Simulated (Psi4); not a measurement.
# BCl3 (boron trichloride) at B3LYP/def2-TZVP (sweep point 6)

What is the vertical singlet–triplet gap of BCl3 (boron trichloride) at B3LYP/def2-TZVP (sweep point 6)? 

The results are computed with Psi4 1.11.

## (1) Starting point

BCl3: 4 atoms, total charge 0, spin state singlet. SMILES: `ClB(Cl)Cl`. The coordinates come from a GFN2-xTB relaxation.

Bond lengths: B1–Cl2 1.722 Å, B1–Cl3 1.723 Å, B1–Cl4 1.724 Å. Angles: Cl2–B1–Cl3 120.0°, Cl2–B1–Cl4 120.0°, Cl3–B1–Cl4 120.0°.

## (2) The energy at B3LYP/def2-TZVP (sweep point 6)

calc.dat reads:

```
memory 1600 mb

molecule m {
  0 1
  B      0.000530     0.000400     0.004030
  Cl     1.722160    -0.027500     0.011870
  Cl    -0.837250     1.505610    -0.018540
  Cl    -0.885440    -1.478510     0.002640
  symmetry c1
}

set globals {
  basis def2-TZVP
  puream true
  scf_type pk
  dft_radial_points 99
  dft_spherical_points 590
}

E, wfn = energy('b3lyp', return_wfn=True)
```

Command:

```bash
$ psi4 -i calc.dat -o calc.out -n 1
```

calc.out, cut to the lines that bear on the results:

```text
[...]
  Running in c1 symmetry.
[...]
  Nuclear repulsion =  232.068676989029029
[...]
  Multiplicity = 1
[...]
  Nalpha       = 28
  Nbeta        = 28
[...]
    Number of basis functions: 142
[...]
   @RKS iter   1: -1405.57389217790728    7.01037e-02   3.79178e-03 ADIIS/DIIS
[...]
   @RKS iter   7: -1405.66535175646800   -4.75870e-08   3.82255e-07 DIIS
[...]
    Orbital Energies [Eh]
    ---------------------
    Doubly Occupied:
       1A   -101.546144     2A   -101.546033     3A   -101.545889
       4A     -9.480689     5A     -9.480558     6A     -9.480389
       7A     -7.239732     8A     -7.239605     9A     -7.239443
      10A     -7.235531    11A     -7.235399    12A     -7.235229
      13A     -7.233575    14A     -7.233446    15A     -7.233280
      16A     -6.889010    17A     -0.903093    18A     -0.852212
      19A     -0.851907    20A     -0.534567    21A     -0.463776
      22A     -0.463653    23A     -0.418138    24A     -0.356826
      25A     -0.356779    26A     -0.351524    27A     -0.351335
      28A     -0.322011
[...]
  @RKS Final Energy: -1405.66535175646800
   => Energetics <=
    Nuclear Repulsion Energy =            232.0686769890290293
    One-Electron Energy =               -2401.9012569200331200
    Two-Electron Energy =                 835.8035937627773819
    DFT Exchange-Correlation Energy =     -71.6363655882412473
    Empirical Dispersion Energy =           0.0000000000000000
    VV10 Nonlocal Energy =                  0.0000000000000000
    Total Energy =                      -1405.6653517564679987
[...]
 Multipole Moments:
 ------------------------------------------------------------------------------------
     Multipole            Electronic (a.u.)      Nuclear  (a.u.)        Total (a.u.)
 ------------------------------------------------------------------------------------
 L = 1.  Multiply by 2.5417464519 to convert [e a0] to [Debye]
 Dipole X            :          0.0037078           -0.0004256            0.0032822
 Dipole Y            :          0.0024954           -0.0003212            0.0021742
 Dipole Z            :          0.0054496           -0.0032361            0.0022135
 Magnitude           :                                                    0.0045166
[...]
```

It took 12 s on 1 thread of Intel Xeon 6975P-C (Granite Rapids), shared host; peak memory 1.1 GiB.

## (3) The triplet at the same level

calc.inp reads:

```
memory 1600 MB

molecule system {
  0 3
  B      0.000530     0.000400     0.004030
  Cl     1.722160    -0.027500     0.011870
  Cl    -0.837250     1.505610    -0.018540
  Cl    -0.885440    -1.478510     0.002640
  symmetry c1
}

set {
  basis def2-TZVP
  reference uks
  puream true
  scf_type pk
  dft_radial_points 99
  dft_spherical_points 590
  maxiter 150
}

result = energy('b3lyp')
print_variables()
```

Command:

```bash
$ psi4 -n 1 calc.inp calc.out
```

calc.out, cut to the lines that bear on the results:

```text
[...]
  Running in c1 symmetry.
[...]
  Nuclear repulsion =  232.068676989029029
[...]
  Multiplicity = 3
[...]
  Nalpha       = 29
  Nbeta        = 27
[...]
    Number of basis functions: 142
[...]
   @UKS iter   1: -1405.32040977363999    3.23586e-01   4.19652e-03 ADIIS/DIIS
[...]
   @UKS iter   9: -1405.46401380574162   -1.60333e-08   7.28459e-07 DIIS
[...]
   @S^2 Observed:                2.007378433E+00
[...]
    Orbital Energies [Eh]
    ---------------------
    Alpha Occupied:
       1A   -101.568400     2A   -101.568372     3A   -101.568278
       4A     -9.500029     5A     -9.500013     6A     -9.499941
       7A     -7.260723     8A     -7.260695     9A     -7.260610
      10A     -7.256780    11A     -7.256768    12A     -7.256698
      13A     -7.252444    14A     -7.252434    15A     -7.252366
      16A     -6.799661    17A     -0.910818    18A     -0.865591
      19A     -0.865504    20A     -0.536997    21A     -0.466284
      22A     -0.466267    23A     -0.423094    24A     -0.380558
      25A     -0.380432    26A     -0.362091    27A     -0.362074
      28A     -0.355149    29A     -0.122524
    Alpha Virtual:
[...]
  @UKS Final Energy: -1405.46401380574162
   => Energetics <=
    Nuclear Repulsion Energy =            232.0686769890290293
    One-Electron Energy =               -2401.3209225263822191
    Two-Electron Energy =                 835.4035143386238360
    DFT Exchange-Correlation Energy =     -71.6152826070121336
    Empirical Dispersion Energy =           0.0000000000000000
    VV10 Nonlocal Energy =                  0.0000000000000000
    Total Energy =                      -1405.4640138057416152
[...]
 Multipole Moments:
 ------------------------------------------------------------------------------------
     Multipole            Electronic (a.u.)      Nuclear  (a.u.)        Total (a.u.)
 ------------------------------------------------------------------------------------
 L = 1.  Multiply by 2.5417464519 to convert [e a0] to [Debye]
 Dipole X            :          0.0006405           -0.0004256            0.0002149
 Dipole Y            :         -0.0002309           -0.0003212           -0.0005521
 Dipole Z            :         -0.0021859           -0.0032361           -0.0054220
 Magnitude           :                                                    0.0054542
[...]
```

Run time: 17 s. Hardware: 1 thread of Intel Xeon 6975P-C (Granite Rapids), shared host; peak memory 1.1 GiB.

## (4) Outcome

Level: B3LYP/def2-TZVP (sweep point 6).

| quantity | value |
| --- | --- |
| singlet: total energy | -1405.66535 Eh |
| singlet: dipole moment | 0.01 D |
| singlet: HOMO energy | -8.76 eV |
| singlet: LUMO energy | -1.78 eV |
| singlet: HOMO–LUMO gap | 6.98 eV |
| triplet: total energy | -1405.46401 Eh |
| triplet: dipole moment | 0.01 D |
| triplet: HOMO energy (highest over α and β) | -3.33 eV |
| triplet: ⟨S²⟩ | 2.007 |
| vertical energy of the triplet above the singlet | 5.479 eV |

What this shows: At this shape the triplet lies 5.48 eV (126 kcal/mol) above the singlet.
